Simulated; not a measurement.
**Ti3W: what a guessed cell relaxes into**

Where does this trial cell of Ti3W go when cell and atoms are let free?

Computed with an electronic-structure code (DFT PBE, scalar-relativistic, plane waves, PAW, unless a step's input says otherwise).

2 further runs of the same task are left out: 1 that didn't finish, 1 set aside as unsound or not needed.

### 1 The starting structure

It takes space group Im-3m (No. 229, cubic). Conventional cell: a = 4.965 Å, b = 4.965 Å, c = 4.965 Å, α = 90.00°, β = 90.00°, γ = 90.00°. Ti (site symmetry 4/mmm) is surrounded by 4 Ti at 2.48 Å and 2 W at 2.48 Å. W (site symmetry m-3m) has 6 Ti at 2.48 Å in its first shell of neighbours.

Coordinates:

```cif
data_structure
_symmetry_space_group_name_H-M 'Im-3m'
_symmetry_Int_Tables_number 229
_cell_length_a 4.9648
_cell_length_b 4.9648
_cell_length_c 4.9648
_cell_angle_alpha 90.000
_cell_angle_beta 90.000
_cell_angle_gamma 90.000
_cell_volume 122.38
loop_
_atom_site_label
_atom_site_type_symbol
_atom_site_symmetry_multiplicity
_atom_site_Wyckoff_symbol
_atom_site_fract_x
_atom_site_fract_y
_atom_site_fract_z
_atom_site_occupancy
Ti1 Ti 6 b 0.50000 0.00000 0.00000 1
W1 W 2 a 0.00000 0.00000 0.00000 1
```

A structure generator made this guess: species swapped into a database cell of Sb3Au (Im-3m, No. 229), with Ti on the Sb sites and W on the Au sites. Lengths come from tabulated atomic sizes and are only a guess.

### 2 A first look at the guess

The input, input.yaml:

```yaml
crystal:
  lattice:
    - [-2.48240365, 2.48240365, 2.48240365]
    - [2.48240365, -2.48240365, 2.48240365]
    - [2.48240365, 2.48240365, -2.48240365]
  atoms:
    - { symbol: Ti, position: [0.0, 0.5, 0.5] }
    - { symbol: Ti, position: [0.5, 0.0, 0.5] }
    - { symbol: Ti, position: [0.5, 0.5, 0.0] }
    - { symbol: W, position: [0.0, 0.0, 0.0] }
basis:
  ecutwfc: 420
kpoints:
  mp_grid: { grid: [6, 6, 6] }
hamiltonian:
  xc: pbe
scf:
  occupations: { method: gaussian, width: 0.1 }
  lower_state_search: "off"
output:
  forces: true
  stress: true
  eigenvalues: true
```

Run with:

```sh
$ dft run input.yaml --threads 1 --pin off --max-ram 2560MiB --backend cpu --events-out ev --progress --plain --runs-dir out
```

What it wrote (excerpt; [...] marks lines left out):

```text
[...]
SCF converged after 7 iterations
Free energy (F): -17879.280476 eV
[...]
E sigma→0 (E₀):  -17879.264590 eV
Entropy (-TS):   -0.031771 eV (-7.943 meV/atom)
Fermi energy:    17.072083 eV
[...]
--- Forces (eV/Å), atoms counted from 1 ---
  atom   1  Ti     0.00000000    -0.00000000    -0.00000000
  atom   2  Ti     0.00000000     0.00000000     0.00000000
  atom   3  Ti     0.00000000    -0.00000000    -0.00000000
  atom   4  W     -0.00000000     0.00000000    -0.00000000
[...]
--- Stress (GPa, compression-positive) ---
       25.236017      -0.000000       0.000000
        0.000000      25.236017      -0.000000
        0.000000       0.000000      25.236017
  P = ⅓ Tr σ = 25.2360 GPa (252.360 kbar)
--- Band table (eV; the first three rows and the last of 16) ---
[...]
```

Wall time 1.4 s (1 thread of AMD EPYC 7B13 (Zen 3), shared host); peak memory 0.4 GiB.

The probe gives pressure 25.2 GPa, largest force 0.00 eV/Å, gap on this mesh none (metal). A cheap, loose relaxation comes first.

### 3 A loose first relaxation

input.yaml, as its differences from that of step 2:

```diff
@@ -23 +23,6 @@
   eigenvalues: true
+relax:
+  adjacent_minimum: "off"
+  f_tol: 0.04
+  max_steps: 70
+  cell: { stress_tol: 0.4 }
```

Run with:

```sh
$ dft run input.yaml --threads 1 --pin off --max-ram 2560MiB --backend cpu --events-out ev --progress --plain --runs-dir out
```

What it wrote:

```text
Warning: RAYON_NUM_THREADS=1 ignored (pool sized by the plan → 1); use --threads N
Engine: dft, x86_64-unknown-linux-gnu
Pseudopotentials: kind: paw
Pseudopotential: Ti, paw, valence charge 12, recommended cutoff 420 eV (normal), Ti.paw
Pseudopotential: W, paw, valence charge 14, recommended cutoff 420 eV (normal), W.paw
Functional definition: PBE
  parameter kappa = 0.804
  parameter beta = 0.06672455060314922
  exchange = pbe_x(kappa = kappa, mu = beta*pi^2/3)
  correlation = pbe_c(beta = beta)
Crystal: 4 atoms, lattice volume = 61.190 Å³
Basis set: ecut = 420 eV, 1205 PW (Γ), exchange–correlation on 60×60×60 points (8 copies of the dense FFT grid, shifted against one another)
Bands: 30, of which v1, the nominal top of the filled ones, is band 25 counted from 1 (24 counted from 0)
Symmetry: 48 space group operations
Space group: Im-3m (ITA 229), of the structure as read, at distance tolerance 3.9e-5 Å
k-points: 16 of 216
Non-local potential: Ti, projectors of the file, l = 0: 3, l = 1: 2, l = 2: 3, l = 3: 1
Non-local potential: W, projectors of the file, l = 0: 3, l = 1: 2, l = 2: 2, l = 3: 1
PAW form: soft (Blöchl's): semilocal exchange-correlation on the pseudo side does not see the compensation charge
PAW one-centre angular grid: Ti, 590 points (default); XC on 64 Gauss nodes
PAW one-centre angular grid: W, 590 points (default); XC on 64 Gauss nodes
Initial density: superposition of atomic densities (neutral atoms: chi_scale 0, normalization atom), corrected by the library's trained network
Initial wavefunctions: pseudopotential atomic-orbital guess
Functional: x = pbe(κ = 0.804, μ = 0.2195149727645171), c = pbe(β = 0.06672455060314922)
SCF iter   1: F=—  HF=-17879.330364 eV  |F-HF|=—  |Δ(HF+E_count)|=         —  Δρ=1.68e-2  dr2=3.87e-1  ethr=1.77e-3  ⟨swp⟩=4.1  Hψ=1780  notcnv=0
preconditioner: auto → Kerker (q_TF=auto, 2.638 Å⁻¹)  [metal: Δε(μ)=0.072 eV  Ē_g=3.264 eV  σ=0.100 eV  W_gap=0.38  n_scr=18 (ndim 8)  ℏωp=20.1 eV  f_vac=0.000  D(μ)=4.83/eV (n_scr^D=54)]
SCF iter   2: F=—  HF=-17879.289914 eV  |F-HF|=—  |Δ(HF+E_count)|=   4.04e-2  Δρ=7.03e-3  dr2=6.21e-2  ethr=7.74e-4  ⟨swp⟩=1.1  Hψ=610  notcnv=0  defer=2
SCF iter   3: F=—  HF=-17879.280745 eV  |F-HF|=—  |Δ(HF+E_count)|=   9.17e-3  Δρ=1.49e-3  dr2=1.28e-3  ethr=1.24e-4  ⟨swp⟩=2.0  Hψ=560  notcnv=0  defer=2
SCF iter   4: F=—  HF=-17879.280473 eV  |F-HF|=—  |Δ(HF+E_count)|=   2.72e-4  Δρ=2.56e-4  dr2=3.64e-5  ethr=2.56e-6  ⟨swp⟩=2.0  Hψ=615  notcnv=0  defer=2
SCF iter   5: F=—  HF=-17879.280476 eV  |F-HF|=—  |Δ(HF+E_count)|=   2.92e-6  Δρ=6.63e-5  dr2=1.92e-6  ethr=7.28e-8  ⟨swp⟩=2.2  Hψ=642  notcnv=0  defer=5
SCF iter   6: F=—  HF=-17879.280476 eV  |F-HF|=—  |Δ(HF+E_count)|=   1.39e-9  Δρ=1.43e-5  dr2=1.53e-7  ethr=3.84e-9  ⟨swp⟩=2.6  Hψ=869  notcnv=0  defer=5
SCF iter   7: F=-17879.280476 eV  HF=-17879.280476 eV  |F-HF|=1.36e-9  |Δ(HF+E_count)|=   5.29e-9  Δρ=2.78e-6  dr2=4.63e-9  ethr=2.00e-10  ⟨swp⟩=6.3  Hψ=1700  notcnv=0
SCF 1 converged in 7 iterations: F = -17879.280476 eV  dr2 = 4.63e-9
relax step   1: F+E_penalty+E_count = -17879.28047600 eV  Δ(F+E_penalty+E_count) = +0.000e0 eV  max|allowed force component| = 1.694e-29 eV/Å  Δτ_max = 0.0000 Å  P = +25.236 GPa  Ω = 61.190 Å³  (7 SCF iters, dr2 threshold 1.00e-7 eV, accepted)
Crystal: 4 atoms, lattice volume = 70.582 Å³
Basis set: ecut = 420 eV, 1409 PW (Γ), exchange–correlation on 60×60×60 points (8 copies of the dense FFT grid, shifted against one another)
Initial density: handed on by an earlier stage of this run
Initial wavefunctions: those handed on with the density
iter 1 solved again at ethr=1.08e-3 eV; its pass at ethr=3.10e-3 eV (dr2=5.41e-1 eV) is discarded
SCF iter   1: F=—  HF=-17880.084711 eV  |F-HF|=—  |Δ(HF+E_count)|=         —  Δρ=1.87e-2  dr2=5.49e-1  ethr=1.08e-3  ⟨swp⟩=1.0  Hψ=2939  notcnv=0
preconditioner: auto → Kerker (q_TF=auto, 2.576 Å⁻¹)  [metal: Δε(μ)=0.061 eV  Ē_g=2.899 eV  σ=0.100 eV  W_gap=0.32  n_scr=18 (ndim 8)  ℏωp=18.8 eV  f_vac=0.000  D(μ)=6.60/eV (n_scr^D=78)]
SCF iter   2: F=—  HF=-17880.047543 eV  |F-HF|=—  |Δ(HF+E_count)|=   3.72e-2  Δρ=6.39e-3  dr2=6.17e-2  ethr=1.08e-3  ⟨swp⟩=2.4  Hψ=589  notcnv=0
SCF iter   3: F=—  HF=-17880.043500 eV  |F-HF|=—  |Δ(HF+E_count)|=   4.04e-3  Δρ=1.23e-3  dr2=9.53e-4  ethr=1.23e-4  ⟨swp⟩=1.9  Hψ=557  notcnv=0
SCF iter   4: F=—  HF=-17880.043400 eV  |F-HF|=—  |Δ(HF+E_count)|=   1.00e-4  Δρ=3.56e-4  dr2=1.62e-4  ethr=1.91e-6  ⟨swp⟩=2.0  Hψ=624  notcnv=0
SCF iter   5: F=—  HF=-17880.043390 eV  |F-HF|=—  |Δ(HF+E_count)|=   9.50e-6  Δρ=7.47e-5  dr2=3.48e-6  ethr=3.24e-7  ⟨swp⟩=1.9  Hψ=543  notcnv=0
SCF iter   6: F=—  HF=-17880.043391 eV  |F-HF|=—  |Δ(HF+E_count)|=   2.76e-7  Δρ=2.10e-5  dr2=4.15e-7  ethr=8.00e-10  ⟨swp⟩=7.7  Hψ=2326  notcnv=0
SCF iter   7: F=-17880.043391 eV  HF=-17880.043391 eV  |F-HF|=7.06e-9  |Δ(HF+E_count)|=   1.32e-8  Δρ=4.67e-6  dr2=1.38e-8  ethr=8.00e-10  ⟨swp⟩=4.2  Hψ=1540  notcnv=0
SCF 2 converged in 7 iterations: F = -17880.043391 eV  dr2 = 1.38e-8
relax step   2: F+E_penalty+E_count = -17880.04339066 eV  Δ(F+E_penalty+E_count) = -7.629e-1 eV  max|allowed force component| = 1.571e-29 eV/Å  Δτ_max = 0.0000 Å  P = +3.073 GPa  Ω = 70.582 Å³  energy of the carried Pulay correction = -2.175e-3 eV  (7 SCF iters, dr2 threshold 4.00e-7 eV, accepted)
Crystal: 4 atoms, lattice volume = 72.115 Å³
Basis set: ecut = 420 eV, 1433 PW (Γ), exchange–correlation on 60×60×60 points (8 copies of the dense FFT grid, shifted against one another)
iter 1 solved again at ethr=2.30e-5 eV; its pass at ethr=3.10e-3 eV (dr2=1.15e-2 eV) is discarded
SCF iter   1: F=—  HF=-17880.060957 eV  |F-HF|=—  |Δ(HF+E_count)|=         —  Δρ=2.65e-3  dr2=1.17e-2  ethr=2.30e-5  ⟨swp⟩=1.3  Hψ=2632  notcnv=0
preconditioner: auto → Kerker (q_TF=auto, 2.567 Å⁻¹)  [metal: Δε(μ)=0.020 eV  Ē_g=2.790 eV  σ=0.100 eV  W_gap=0.11  n_scr=18 (ndim 8)  ℏωp=18.6 eV  f_vac=0.000  D(μ)=8.37/eV (n_scr^D=134)]
SCF iter   2: F=—  HF=-17880.060239 eV  |F-HF|=—  |Δ(HF+E_count)|=   7.18e-4  Δρ=1.00e-3  dr2=1.64e-3  ethr=2.30e-5  ⟨swp⟩=1.2  Hψ=483  notcnv=0
SCF iter   3: F=—  HF=-17880.060127 eV  |F-HF|=—  |Δ(HF+E_count)|=   1.12e-4  Δρ=1.57e-4  dr2=1.32e-5  ethr=3.29e-6  ⟨swp⟩=1.8  Hψ=542  notcnv=0
SCF iter   4: F=—  HF=-17880.060141 eV  |F-HF|=—  |Δ(HF+E_count)|=   1.37e-5  Δρ=3.40e-5  dr2=7.42e-7  ethr=2.63e-8  ⟨swp⟩=2.0  Hψ=712  notcnv=0
iter 5 did not close the SCF: its close was put off for the readings that it lacked (scf_convergence_deferred on its scf_iter line)
SCF iter   5: F=-17880.060141 eV  HF=-17880.060141 eV  |F-HF|=1.23e-8  |Δ(HF+E_count)|=   9.82e-8  Δρ=9.23e-6  dr2=6.27e-8  ethr=1.48e-9  ⟨swp⟩=2.4  Hψ=892  notcnv=0
SCF iter   6: F=-17880.060141 eV  HF=-17880.060141 eV  |F-HF|=4.77e-10  |Δ(HF+E_count)|=  4.29e-10  Δρ=2.05e-6  dr2=2.82e-9  ethr=1.25e-10  ⟨swp⟩=3.2  Hψ=1666  notcnv=0
SCF 3 converged in 6 iterations: F = -17880.060141 eV  dr2 = 2.82e-9
relax step   3: F+E_penalty+E_count = -17880.06014106 eV  Δ(F+E_penalty+E_count) = -1.675e-2 eV  max|allowed force component| = 1.130e-29 eV/Å  Δτ_max = 0.0000 Å  P = +0.535 GPa  Ω = 72.115 Å³  energy of the carried Pulay correction = -2.502e-3 eV  (6 SCF iters, dr2 threshold 4.00e-7 eV, accepted)
Crystal: 4 atoms, lattice volume = 72.447 Å³
iter 1 solved again at ethr=1.12e-6 eV; its pass at ethr=3.10e-3 eV (dr2=5.59e-4 eV) is discarded
SCF iter   1: F=—  HF=-17880.060655 eV  |F-HF|=—  |Δ(HF+E_count)|=         —  Δρ=5.60e-4  dr2=5.29e-4  ethr=1.12e-6  ⟨swp⟩=2.0  Hψ=2600  notcnv=0
preconditioner: auto → Kerker (q_TF=auto, 2.565 Å⁻¹)  [metal: Δε(μ)=0.009 eV  Ē_g=2.774 eV  σ=0.100 eV  W_gap=0.05  n_scr=18 (ndim 8)  ℏωp=18.5 eV  f_vac=0.000  D(μ)=8.57/eV (n_scr^D=134)]
SCF iter   2: F=—  HF=-17880.060626 eV  |F-HF|=—  |Δ(HF+E_count)|=   2.96e-5  Δρ=2.09e-4  dr2=7.22e-5  ethr=1.06e-6  ⟨swp⟩=1.1  Hψ=482  notcnv=0
SCF iter   3: F=—  HF=-17880.060640 eV  |F-HF|=—  |Δ(HF+E_count)|=   1.47e-5  Δρ=3.44e-5  dr2=7.44e-7  ethr=1.44e-7  ⟨swp⟩=1.9  Hψ=539  notcnv=0
iter 4 did not close the SCF: its close was put off for the readings that it lacked (scf_convergence_deferred on its scf_iter line)
SCF iter   4: F=-17880.060640 eV  HF=-17880.060640 eV  |F-HF|=1.46e-8  |Δ(HF+E_count)|=   1.47e-8  Δρ=8.04e-6  dr2=3.57e-8  ethr=1.49e-9  ⟨swp⟩=2.0  Hψ=626  notcnv=0
iter 5 did not close the SCF: its close was put off for the readings that it lacked (scf_convergence_deferred on its scf_iter line)
SCF iter   5: F=-17880.060640 eV  HF=-17880.060640 eV  |F-HF|=3.20e-10  |Δ(HF+E_count)|=   4.87e-9  Δρ=1.89e-6  dr2=2.56e-9  ethr=7.14e-11  ⟨swp⟩=2.8  Hψ=907  notcnv=0
SCF iter   6: F=-17880.060640 eV  HF=-17880.060640 eV  |F-HF|=1.46e-11  |Δ(HF+E_count)|=  7.28e-12  Δρ=4.54e-7  dr2=1.17e-10  ethr=5.11e-12  ⟨swp⟩=1.1  Hψ=1088  notcnv=0
SCF 4 converged in 6 iterations: F = -17880.060640 eV  dr2 = 1.17e-10
relax step   4: F+E_penalty+E_count = -17880.06064025 eV  Δ(F+E_penalty+E_count) = -4.992e-4 eV  max|allowed force component| = 1.111e-28 eV/Å  Δτ_max = 0.0000 Å  P = +0.015 GPa  Ω = 72.447 Å³  energy of the carried Pulay correction = -2.571e-3 eV  (6 SCF iters, dr2 threshold 4.00e-7 eV, accepted)
Basis set: ecut = 420 eV, 1433 PW (Γ), exchange–correlation on 64×64×64 points (8 copies of the dense FFT grid, shifted against one another)
Initial wavefunctions: pseudopotential atomic-orbital guess (no wavefunctions were taken with the density)
iter 1 solved again at ethr=5.96e-8 eV; its pass at ethr=3.10e-3 eV (dr2=2.98e-5 eV) is discarded
SCF iter   1: F=—  HF=-17880.064292 eV  |F-HF|=—  |Δ(HF+E_count)|=         —  Δρ=5.67e-4  dr2=8.08e-6  ethr=5.96e-8  ⟨swp⟩=3.8  Hψ=3017  notcnv=0
preconditioner: auto → Kerker (q_TF=auto, 2.565 Å⁻¹)  [metal: Δε(μ)=0.008 eV  Ē_g=2.773 eV  σ=0.100 eV  W_gap=0.05  n_scr=18 (ndim 8)  ℏωp=18.5 eV  f_vac=0.000  D(μ)=8.61/eV (n_scr^D=134)]
SCF iter   2: F=—  HF=-17880.064685 eV  |F-HF|=—  |Δ(HF+E_count)|=   3.93e-4  Δρ=2.91e-4  dr2=2.95e-6  ethr=1.62e-8  ⟨swp⟩=2.8  Hψ=900  notcnv=0
SCF iter   3: F=—  HF=-17880.064818 eV  |F-HF|=—  |Δ(HF+E_count)|=   1.32e-4  Δρ=2.21e-5  dr2=6.13e-8  ethr=5.90e-9  ⟨swp⟩=2.9  Hψ=920  notcnv=0
SCF iter   4: F=—  HF=-17880.064818 eV  |F-HF|=—  |Δ(HF+E_count)|=   5.96e-7  Δρ=3.32e-6  dr2=1.11e-8  ethr=1.23e-10  ⟨swp⟩=2.0  Hψ=624  notcnv=0
iter 5 did not close the SCF: its close was put off for the readings that it lacked (scf_convergence_deferred on its scf_iter line)
SCF iter   5: F=-17880.064818 eV  HF=-17880.064818 eV  |F-HF|=6.91e-11  |Δ(HF+E_count)|=   2.13e-9  Δρ=5.10e-7  dr2=1.19e-10  ethr=2.23e-11  ⟨swp⟩=2.0  Hψ=610  notcnv=0
SCF iter   6: F=-17880.064818 eV  HF=-17880.064818 eV  |F-HF|=0.00e0  |Δ(HF+E_count)|=  1.42e-10  Δρ=1.11e-7  dr2=6.63e-12  ethr=1.00e-12  ⟨swp⟩=2.4  Hψ=1407  notcnv=0
SCF 5 converged in 6 iterations: F = -17880.064818 eV  dr2 = 6.63e-12
relax step   5: F+E_penalty+E_count = -17880.06481832 eV  Δ(F+E_penalty+E_count) = -4.178e-3 eV  max|allowed force component| = 1.090e-28 eV/Å  Δτ_max = 0.0000 Å  P = +0.143 GPa  Ω = 72.447 Å³  stress off target by 1.43e-1 GPa  SCF on the basis re-selected at this cell (its energy is not comparable with the rows above)  (6 SCF iters)
basis re-selected at this cell: Δ(F+E_penalty+E_count) = -4.178e-3 eV, ΔP = +0.128 GPa vs the last step (what re-selecting the basis moved, of the pressure what is left beyond the Pulay correction that the steps carried, after the strain that the cell walked since its last selection, with what the two solves' SCF thresholds leave and, on support functions, any second-order correction that the steps lacked; it is no measure of the basis error at this ecutwfc). The dense FFT grid was sized anew with the basis: this SCF ran on 32×32×32 points, the steps before it on 30×30×30, so part of this shift can come from that change (see relax.cell in the input reference). This SCF's stress stands 1.43e-1 GPa from its target on what of the cell is left free (relax.cell.stress_tol is 4.00e-1 GPa) and its largest allowed force component is 1.09e-28 eV/Å (relax.f_tol is 4.00e-2 eV/Å): within both
SCF converged after 6 iterations
Free energy (F): -17880.064818 eV
Harris-Foulkes:  -17880.064818 eV  (|F-HF|=0.00e0)
Internal energy: -17880.021767 eV  (E = F + TS)
E sigma→0 (E₀):  -17880.043293 eV
Entropy (-TS):   -0.043052 eV (-10.763 meV/atom)
Fermi energy:    13.975944 eV
--- Per-component energies (eV) ---
  E_band       = -627.394078
  E_kinetic    = 1269.764018
  E_local      = -3400.815946  (includes V_loc(G=0)·N_el)
  E_nonlocal   = 33.225881
  E_hartree    = 1357.641000
  E_xc         = -557.093891
  E_vxc        = -601.823162  (∫ρ·V_xc dr)
  E_paw        = -11708.880494  (= ΣΔE_a)
  E_vpaw       = -643.027143  (= ΣTr[D̂ρ^β])
  E_aug_tail   = 0.000281  (compensation charges beyond the density's cutoff)
  E_ewald      = -4873.862615
  E_smearing   = -0.043052  (= −TS)
  E_closure    = 0.000000  (closes the sum)
  Σ components = -17880.064818   (vs F -17880.064818, Δ=0.00e0)
--- Forces (eV/Å), atoms counted from 1 ---
  atom   1  Ti     0.00000000     0.00000000    -0.00000000
  atom   2  Ti    -0.00000000    -0.00000000     0.00000000
  atom   3  Ti    -0.00000000     0.00000000    -0.00000000
  atom   4  W      0.00000000    -0.00000000     0.00000000
  max |Σ_I F_I| component: 2.34e-28 eV/Å
--- Stress (GPa, compression-positive) ---
        0.143060      -0.000000       0.000000
       -0.000000       0.143060      -0.000000
        0.000000       0.000000       0.143060
  P = ⅓ Tr σ = 0.1431 GPa (1.431 kbar)
--- Band table (eV; the first three rows and the last of 16) ---
  k-point 0: bands = ["-59.1034", "-42.4846", "-42.2908", "-42.2908", "-23.4526", "-23.4526", "-23.4526", "-19.1146", "-19.1146", "-19.1146", "-18.5782", "-18.5782", "-18.5782", "-18.2578", "-18.2578", "-18.2578", "7.7157", "10.6992", "10.6992", "10.6992", "11.9577", "11.9577", "13.5629", "13.5629", "13.5676", "16.4907", "16.4907", "16.4907", "16.4972", "16.4972"]
  k-point 1: bands = ["-59.1033", "-42.4733", "-42.3024", "-42.2914", "-23.4530", "-23.4424", "-23.4416", "-19.1157", "-19.0626", "-19.0589", "-18.6017", "-18.5942", "-18.5754", "-18.3180", "-18.3145", "-18.2609", "8.0969", "10.8859", "10.9626", "10.9662", "12.0861", "12.2349", "13.4105", "13.7303", "13.7639", "15.8475", "15.8484", "15.9298", "16.0424", "16.5447"]
  k-point 2: bands = ["-59.1033", "-42.4439", "-42.3323", "-42.2927", "-23.4539", "-23.4219", "-23.4192", "-19.1181", "-18.9186", "-18.9072", "-18.6501", "-18.6284", "-18.5697", "-18.4770", "-18.4660", "-18.2672", "9.1229", "11.3561", "11.3891", "11.7002", "12.3725", "13.0246", "13.1912", "13.9524", "14.2454", "14.5446", "14.7753", "15.3438", "15.3961", "15.9082"]
  k-point 15: bands = ["-59.1033", "-42.4173", "-42.4173", "-42.2310", "-23.4583", "-23.4583", "-23.4583", "-19.1296", "-19.1296", "-19.1296", "-18.5559", "-18.5559", "-18.5559", "-18.2688", "-18.2688", "-18.2688", "11.0487", "11.5514", "11.5514", "12.2678", "12.2678", "12.2678", "12.9641", "12.9641", "13.3800", "13.8700", "13.8700", "13.8700", "15.9416", "15.9416"]
--- Relaxed structure (4 steps of the walk, 4 accepted, 1 SCFs on fresh bases) ---
  F+E_penalty+E_count = -17880.06481832 eV   max|allowed force component| = 1.090e-28 eV/Å   (the final SCF, on the basis selected at the relaxed cell)
  cell:  # Å, volume = 72.4468 Å³
    - [-2.62615115830568, 2.62615115830568, 2.62615115830568]
    - [2.62615115830568, -2.62615115830568, 2.62615115830568]
    - [2.62615115830568, 2.62615115830568, -2.62615115830568]
  atoms:
    - { symbol: Ti, position: [3.893975400511165e-34, 0.5000000000000001, 0.5000000000000001] }
    - { symbol: Ti, position: [0.5000000000000001, 1.7083355644800292e-34, 0.5000000000000001] }
    - { symbol: Ti, position: [0.5000000000000001, 0.5000000000000001, 2.5379157915408886e-34] }
    - { symbol: W, position: [-2.980086571005555e-36, 1.3132584888943346e-35, 8.940259712779805e-36] }
```

Wall time 7.4 s (1 thread of AMD EPYC 7B13 (Zen 3), shared host); peak memory 0.43 GiB.

The steps of the relaxation:

```csv
step,E - E(step 1) (eV/cell),largest force component (eV/Å),pressure (GPa),volume (Å³)
1,0.0000,0.0000,25.24,61.19
2,-0.7629,0.0000,3.07,70.58
3,-0.7797,0.0000,0.54,72.11
4,-0.7802,0.0000,0.02,72.45
5,-0.7843,0.0000,0.14,72.45
```

Step 1 is the start. Step 5 repeats the geometry before it on a plane-wave basis chosen anew for that cell, so its energy need not be comparable with the rows above.

Lengths and angles in the start's conventional setting:

|  | before | after | change |
| --- | --- | --- | --- |
| a (Å) | 4.965 | 5.252 | +5.8 % |
| b (Å) | 4.965 | 5.252 | +5.8 % |
| c (Å) | 4.965 | 5.252 | +5.8 % |
| volume (Å³/atom) | 15.30 | 18.11 | +18.4 % |
| shortest distance (Å) | 2.482 | 2.626 | +5.8 % |
| space group (0.01 Å) | Im-3m | Im-3m | same |

Forces and stress were held to the start's 48 operations: a distortion of lower symmetry was not tested.

(Part 1 of 2 ends here.)
